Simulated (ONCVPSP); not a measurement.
# Pseudopotential generation for oxygen: ONCV, PBE

Task: generate the file, and judge it by its errors in other configurations, its logarithmic derivatives, its ghosts and its cutoff.

The numbers are computed with ONCVPSP 4.0.1.1 (patched build) (PBE, scalar-relativistic, spin-unpolarised reference atom).

## (1) Starting point

Typed settings, in words:

```json
{
  "element": "oxygen (O, Z = 8)",
  "type": "optimised norm-conserving Vanderbilt (ONCV)",
  "frozen core": "[He]",
  "valence charge": "6",
  "reference configuration": "2s2 2p3.5 (charge +0.5)",
  "partial waves": "2s: rc 0.60 bohr, ncon 4, nbas 8, qcut 9.2 1/bohr, 3 projectors, debl 2.7 Ha; 2p: rc 2.15 bohr, ncon 3, nbas 7, qcut 7 1/bohr, 3 projectors, debl 3.6 Ha; d scattering state at 0.17 Ha: rc 1.75 bohr, ncon 4, nbas 9, qcut 6.3 1/bohr, 2 projectors, debl 0.3 Ha",
  "local potential": "polynomial inside 0.55 bohr (lpopt 3, dvloc0 -1 Ha)",
  "core correction": "not asked for"
}
```

An earlier all-electron run gives the scale for the radii.

All-electron outer shells of the reference configuration (PBE, scalar-relativistic, ld1.x):

| shell | level (eV) | outermost node (bohr) | outermost maximum (bohr) |
| --- | --- | --- | --- |
| 1s | -523.43 | – | 0.13 |
| 2s | -31.39 | 0.28 | 0.87 |
| 2p | -16.28 | – | 0.81 |

## (2) Generating the potential

The input, O.dat:

```
# ATOM AND REFERENCE CONFIGURATION
# atsym  z   nc   nv     iexc    psfile
  O 8.00    1    2        4      upf
#
#   n    l    f
    1    0    2.00
    2    0    2.00
    2    1    3.50
#
# PSEUDOPOTENTIAL AND OPTIMIZATION
# lmax
    2
#
#   l,   rc,      ep,       ncon, nbas, qcut
    0    0.60    0.00    4    8    9.20
    1    2.15    0.00    3    7    7.00
    2    1.75    0.17    4    9    6.30
#
# LOCAL POTENTIAL
# lloc, lpopt,  rc(5),   dvloc0
    4    3    0.55   -1.00
#
# VANDERBILT-KLEINMAN-BYLANDER PROJECTORs
# l, nproj, debl
    0    3    2.70
    1    3    3.60
    2    2    0.30
#
# MODEL CORE CHARGE
# icmod, fcfact, rcfact
    0    0.00    0.00
#
# LOG DERIVATIVE ANALYSIS
# epsh1, epsh2, depsh
   -3.00    5.00    0.02
#
# OUTPUT GRID
# rlmax, drl
    6.00    0.01
#
# TEST CONFIGURATIONS
# ncnf
    4
# nvcnf
#   n    l    f
    2
    2    0    2.00
    2    1    4.00
#
    2
    2    0    2.00
    2    1    3.00
#
    2
    2    0    2.00
    2    1    2.00
#
    2
    2    0    2.00
    2    1    1.00
#
```

Started as:

```console
$ oncvpsp.x < O.dat > O.out
```

What the program wrote to O.out (without the consistency checks and plot data):

```text
ONCVPSP  (Optimized Norm-Conservinng Vanderbilt PSeudopotential)
scalar-relativistic version 4.0.1.1, modified

#   n    l    f        energy (Ha)
    1    0    2.00    -1.9235576E+01
    2    0    2.00    -1.1536335E+00
    2    1    3.50    -5.9818768E-01

Reference configufation results
  iterations    20
  all-electron total energy (Ha)   -7.47708363D+01

Begin loop to  construct optimized pseudo wave functions
and semi-local pseudopoentials for all angular momenta

   Wellstate for l =  0  n =  3
     eigenvalue =   1.5464
     asymptotic potential =   2.0464
     half-point radius =  1.7722

   Wellstate for l =  0  n =  4
     eigenvalue =   4.2464
     asymptotic potential =   4.7464
     half-point radius =  2.0305

Calculating optimized projector #   1

 for l=   0

    Fraction of norm inside rc  0.118789
    Optimizing pswf for qcut=   9.17 a_B^-1,  ecut=  42.02 Ha
    Residual kinetic energy error=  2.43D-03 Ha

    Energy error per electron        Cutoff
         Ha          eV             Ha
         0.01000     0.27211       27.93
         0.00100     0.02721      230.25
         0.00010     0.00272      472.62
         0.00001     0.00027      651.44

Calculating optimized projector #   2

 for l=   0

    Fraction of norm inside rc  0.041667
    Optimizing pswf for qcut=   9.17 a_B^-1,  ecut=  42.02 Ha
    Residual kinetic energy error=  6.38D-03 Ha

    Energy error per electron        Cutoff
         Ha          eV             Ha
         0.01000     0.27211       36.45
         0.00100     0.02721      107.71
         0.00010     0.00272      603.23
         0.00001     0.00027      702.79

Calculating optimized projector #   3

 for l=   0

    Fraction of norm inside rc  0.031568
    Optimizing pswf for qcut=   9.17 a_B^-1,  ecut=  42.02 Ha
    Residual kinetic energy error=  1.95D-02 Ha

    Energy error per electron        Cutoff
         Ha          eV             Ha
         0.01000     0.27211       54.91
         0.00100     0.02721      133.76
         0.00010     0.00272      780.56
         0.00001     0.00027      905.75

   Wellstate for l =  1  n =  5
     eigenvalue =   3.0018
     asymptotic potential =   3.5018
     half-point radius =  3.8063

   Wellstate for l =  1  n =  7
     eigenvalue =   6.6018
     asymptotic potential =   7.1018
     half-point radius =  3.9449

Calculating optimized projector #   1

 for l=   1

    Fraction of norm inside rc  0.919563
    Optimizing pswf for qcut=   6.99 a_B^-1,  ecut=  24.45 Ha
    Residual kinetic energy error=  2.15D-07 Ha

    Energy error per electron        Cutoff
         Ha          eV             Ha
         0.01000     0.27211       12.88
         0.00100     0.02721       16.22
         0.00010     0.00272       18.94
         0.00001     0.00027       21.14

Calculating optimized projector #   2

 for l=   1

    Fraction of norm inside rc  0.174864
    Optimizing pswf for qcut=   6.99 a_B^-1,  ecut=  24.45 Ha
    Residual kinetic energy error=  7.34D-06 Ha

    Energy error per electron        Cutoff
         Ha          eV             Ha
         0.01000     0.27211       15.94
         0.00100     0.02721       19.20
         0.00010     0.00272       21.74
         0.00001     0.00027       24.12

Calculating optimized projector #   3

 for l=   1

    Fraction of norm inside rc  0.122432
    Optimizing pswf for qcut=   6.99 a_B^-1,  ecut=  24.45 Ha
    Residual kinetic energy error=  4.96D-04 Ha

    Energy error per electron        Cutoff
         Ha          eV             Ha
         0.01000     0.27211       20.04
         0.00100     0.02721       23.44
         0.00010     0.00272       42.71
         0.00001     0.00027       79.07

   Wellstate for l =  2  n =  3
     eigenvalue =   0.1700
     asymptotic potential =   0.6700
     half-point radius =  7.2279

   Wellstate for l =  2  n =  4
     eigenvalue =   0.4700
     asymptotic potential =   0.9700
     half-point radius =  7.8711

Calculating optimized projector #   1

 for l=   2

    Fraction of norm inside rc  0.021016
    Optimizing pswf for qcut=   6.31 a_B^-1,  ecut=  19.90 Ha
    Residual kinetic energy error=  5.84D-07 Ha

    Energy error per electron        Cutoff
         Ha          eV             Ha
         0.01000     0.27211        1.63
         0.00100     0.02721        5.38
         0.00010     0.00272       10.54
         0.00001     0.00027       15.17

Calculating optimized projector #   2

 for l=   2

    Fraction of norm inside rc  0.046368
    Optimizing pswf for qcut=   6.31 a_B^-1,  ecut=  19.90 Ha
    Residual kinetic energy error=  1.82D-06 Ha

    Energy error per electron        Cutoff
         Ha          eV             Ha
         0.01000     0.27211        3.12
         0.00100     0.02721        7.94
         0.00010     0.00272       13.08
         0.00001     0.00027       17.23

Construct Vanderbilt / Kleinmman-Bylander projectors

B matrix Hermiticity error, ll=   0
   1   2    1.3800E-04
   1   3   -2.6254E-04
   2   3    8.4411E-05

  Orthonormal projector coefficients -5.9955E+02 -6.2972E+01  1.0404E+01

B matrix Hermiticity error, ll=   1
   1   2    7.5467E-05
   1   3    1.4034E-04
   2   3   -9.5569E-05

  Orthonormal projector coefficients  3.3192E+01 -1.8356E+00 -8.5714E-01

B matrix Hermiticity error, ll=   2
   1   2    6.0353E-07

  Orthonormal projector coefficients -1.0930E+01 -3.0722E+00

Pseudoatom total energy  -15.053185

Diagnostic tests using Vanderbilt-Kleinman-Bylander pseudopotentials
  1 or more projectors used as specified by nproj input data

   l    rcore       rmatch      e in        delta e   norm test  slope test

   0   0.6031116   0.6214234  -1.1536335   0.0000042   1.0000560   1.0000518
   0   0.6031116   0.6214234   1.5463665   0.0000972   1.0003684   1.0003684
   0   0.6031116   0.6214234   4.2463666   0.0001862   1.0004487   1.0004487

   1   2.1565901   2.2220689  -0.5981877  -0.0000021   0.9999640   0.9999641
   1   2.1565901   2.2220689   3.0018123   0.0000077   1.0000542   1.0000542
   1   2.1565901   2.2220689   6.6018123  -0.0000864   1.0001280   1.0001280

   2   1.7596904   1.8131184   0.1700000   0.0000050   1.0000267   1.0000267
   2   1.7596904   1.8131184   0.4700000   0.0000070   1.0000356   1.0000356

 Testing for bound ghosts
   n   l    E NL Schr. Eq   E Basis Diag.   E Cutoff

       0                      -19.575486    950.57  WARNING - GHOST(-)
   1   0       -1.153629       -0.780631    950.57

   2   1       -0.598190       -0.598134     65.22

   3   2       -0.014500        0.281547    142.05

 Testing for highly-localized positive-energy ghosts
       l    <radius>/rc     E Basis Diag.   E Cutoff

       2        0.799892        3.182457    142.05  WARNING - GHOST(+)

Test configuration 0

   n   l     f        eae           eps        diff
   1   0  2.0000  -19.23557616
   2   0  2.0000   -1.15363347   -1.15362928    4.19D-06
   2   1  3.5000   -0.59818768   -0.59818979   -2.12D-06

    Total energies and differences
      AE_ref= -7.47708363D+01  AE_tst= -7.47708363D+01  dif=  0.00D+00
      PS_ref= -1.50531855D+01  PS_tst= -1.50531855D+01  dif= -1.95D-14
      PSP excitation error=  1.95D-14

Test configuration 1

   n   l     f        eae           eps        diff
   1   0  2.0000  -18.91476935
   2   0  2.0000   -0.88057190   -0.87978519    7.87D-04
   2   1  4.0000   -0.33186936   -0.33486479   -3.00D-03

    Total energies and differences
      AE_ref= -7.47708363D+01  AE_tst= -7.50018258D+01  dif= -2.31D-01
      PS_ref= -1.50531855D+01  PS_tst= -1.52851224D+01  dif= -2.32D-01
      PSP excitation error=  9.47D-04

Test configuration 2

   n   l     f        eae           eps        diff
   1   0  2.0000  -19.60819054
   2   0  2.0000   -1.45761465   -1.45564635    1.97D-03
   2   1  3.0000   -0.89851879   -0.89027212    8.25D-03

    Total energies and differences
      AE_ref= -7.47708363D+01  AE_tst= -7.43980121D+01  dif=  3.73D-01
      PS_ref= -1.50531855D+01  PS_tst= -1.46821547D+01  dif=  3.71D-01
      PSP excitation error=  1.79D-03

Test configuration 3

   n   l     f        eae           eps        diff
   1   0  2.0000  -20.49678569
   2   0  2.0000   -2.14418580   -2.12628930    1.79D-02
   2   1  2.0000   -1.58911092   -1.54286449    4.62D-02

    Total energies and differences
      AE_ref= -7.47708363D+01  AE_tst= -7.31637494D+01  dif=  1.61D+00
      PS_ref= -1.50531855D+01  PS_tst= -1.34724209D+01  dif=  1.58D+00
      PSP excitation error=  2.63D-02

Test configuration 4

   n   l     f        eae           eps        diff
   1   0  2.0000  -21.56493167
   2   0  2.0000   -2.92121457   -2.86626027    5.50D-02
   2   1  1.0000   -2.38713604   -2.26647905    1.21D-01

    Total energies and differences
      AE_ref= -7.47708363D+01  AE_tst= -7.11841145D+01  dif=  3.59D+00
      PS_ref= -1.50531855D+01  PS_tst= -1.15728054D+01  dif=  3.48D+00
      PSP excitation error=  1.06D-01
```

Run time: 6.2 s. Hardware: 1 thread of Neoverse-N1, shared host.

All-electron and pseudo partial waves u(r) = r·R(r), from the program's wave files:

| r (bohr) | 2s AE | 2s PS |
| --- | --- | --- |
| 0.108 | -0.4286 | 0.0980 |
| 0.215 | -0.2035 | 0.2167 |
| 0.322 | 0.1570 | 0.3742 |
| 0.430 | 0.4830 | 0.5470 |
| 0.538 | 0.7231 | 0.7255 |
| 0.645 | 0.8748 | 0.8747 |
| 0.752 | 0.9536 | 0.9535 |
| 0.860 | 0.9772 | 0.9771 |
| 0.968 | 0.9610 | 0.9610 |
| 1.075 | 0.9191 | 0.9191 |
| 1.182 | 0.8614 | 0.8614 |
| 1.290 | 0.7946 | 0.7946 |
| 1.398 | 0.7243 | 0.7243 |
| 1.505 | 0.6548 | 0.6548 |
| 1.612 | 0.5877 | 0.5876 |
| 1.720 | 0.5237 | 0.5237 |
| 1.828 | 0.4644 | 0.4644 |
| 1.935 | 0.4106 | 0.4106 |
| 2.042 | 0.3619 | 0.3619 |
| 2.150 | 0.3176 | 0.3176 |
| 2.258 | 0.2781 | 0.2781 |
| 2.365 | 0.2433 | 0.2433 |
| 2.472 | 0.2125 | 0.2125 |
| 2.580 | 0.1850 | 0.1850 |
| 2.688 | 0.1609 | 0.1609 |
| 2.795 | 0.1399 | 0.1399 |

## (3) Transferability, from the output's test configurations

The tests as a table, with energies relative to 2s2 2p3.5.

| valence configuration | charge | ΔE all-electron (eV) | error AE − PS (meV) |
| --- | --- | --- | --- |
| 2s2 2p4 | 0 | -6.286 | +26 |
| 2s2 2p3 | +1 | 10.145 | +49 |
| 2s2 2p2 | +2 | 43.730 | +716 |
| 2s2 2p1 | +3 | 97.590 | +2884 |

## (4) Does it scatter like the atom?

Taken from the files of the generation run. The phase is arctan(r·R′/R) of the radial function R, unwrapped, with energies in Ha. A pole is an energy at which the radial function vanishes at the test radius. The pseudo phase is shifted by a multiple of π to meet the all-electron one at the reference energy. Levels narrower than the energy grid can be missing from the poles. The last column is the largest difference on the grid between −0.5 and +0.5 Ha.

| channel | radius (bohr) | reference (Ha) | poles AE | poles PS | window around the reference with phases within 0.05 rad (Ha) | largest difference near zero (rad) |
| --- | --- | --- | --- | --- | --- | --- |
| s | 0.61 | -1.15 | none | none | the whole range | 0.000 |
| p | 2.18 | -0.60 | -0.43, 2.79 | -0.43, 2.79 | the whole range | 0.010 |
| d | 1.78 | 0.17 | 3.12 | 2.86, 3.99 | below 2.9 | 0.000 |

Phases (rad) along the scan:

| E (Ha) | p AE | p PS | d AE | d PS |
| --- | --- | --- | --- | --- |
| -2.98 | 1.325 | 1.325 | 1.298 | 1.298 |
| -2.54 | 1.295 | 1.296 | 1.274 | 1.274 |
| -2.10 | 1.251 | 1.252 | 1.243 | 1.243 |
| -1.66 | 1.176 | 1.177 | 1.202 | 1.201 |
| -1.22 | 0.998 | 1.000 | 1.143 | 1.143 |
| -0.78 | -0.224 | -0.221 | 1.056 | 1.056 |
| -0.34 | -1.676 | -1.675 | 0.909 | 0.909 |
| 0.10 | -2.040 | -2.035 | 0.629 | 0.629 |
| 0.54 | -2.754 | -2.734 | 0.062 | 0.062 |
| 0.98 | -3.946 | -3.935 | -0.658 | -0.658 |
| 1.42 | -4.381 | -4.379 | -1.086 | -1.087 |
| 1.86 | -4.547 | -4.546 | -1.300 | -1.302 |
| 2.30 | -4.640 | -4.639 | -1.425 | -1.432 |
| 2.74 | -4.706 | -4.706 | -1.510 | -1.536 |
| 3.18 | -4.765 | -4.765 | -1.579 | -1.798 |
| 3.62 | -4.833 | -4.833 | -1.644 | -4.619 |
| 4.06 | -4.934 | -4.933 | -1.717 | -4.723 |
| 4.50 | -5.165 | -5.160 | -1.819 | -4.783 |
| 4.94 | -6.149 | -6.128 | -2.001 | -4.837 |

## (5) Plane-wave cutoff and ghosts

Read off the output, the cutoffs (Ha) at which the residual kinetic energy of the hardest occupied pseudo-wave falls to 1 and 0.1 mHa per electron: 230 Ha and 473 Ha.

The program's own ghost test: GHOST(-) flagged for s at -532.7 eV; GHOST(+) flagged for d at 86.6 eV.

Cutoff (Ha) at which the first wave of each channel reaches a given error (Ha per electron):

| error | s | p | d |
| --- | --- | --- | --- |
| 1.0e-02 | 27.9 | 12.9 | 1.6 |
| 3.2e-03 | 37.6 | 14.7 | 3.1 |
| 1.0e-03 | 230.2 | 16.2 | 5.4 |
| 3.2e-04 | 422.9 | 17.7 | 7.9 |
| 1.0e-04 | 472.6 | 18.9 | 10.5 |
| 3.2e-05 | 511.6 | 20.1 | 13.0 |
| 1.0e-05 | 651.4 | 21.1 | 15.2 |

## (6) Results

```
                                                quantity                   value
  cutoffs for 1 and 0.1 mHa per electron, occupied waves       230 Ha and 473 Ha
                                            bound ghosts         s at -532.68 eV
                                          GHOST(+) flags              d at 87 eV
                            largest test error (AE − PS)  +2884 meV, for 2s2 2p1
largest phase difference near zero energy, channels read               0.010 rad
```

In words: It has a bound ghost (s), a state that the atom doesn't have, and that rules the file out. Close by lies the frozen 1s level (-523.4 eV). The worst unpolarised test, 2s2 2p1, is off by 2884 meV on 97.6 eV; by total energies transferability rates as poor. That test lies far up in energy; among those under 40 eV, nearer to bonding, the largest error is 49 meV. The potential is very hard: the looser tolerance needs 230 Ha. At the looser tolerance the 2s wave is the slowest; 2p needs 16 Ha. Near zero energy the phases of the channels with partial waves agree within 0.010 rad. The program also flags highly localised states, GHOST(+) (d). All of this concerns the isolated atom, not yet a solid.
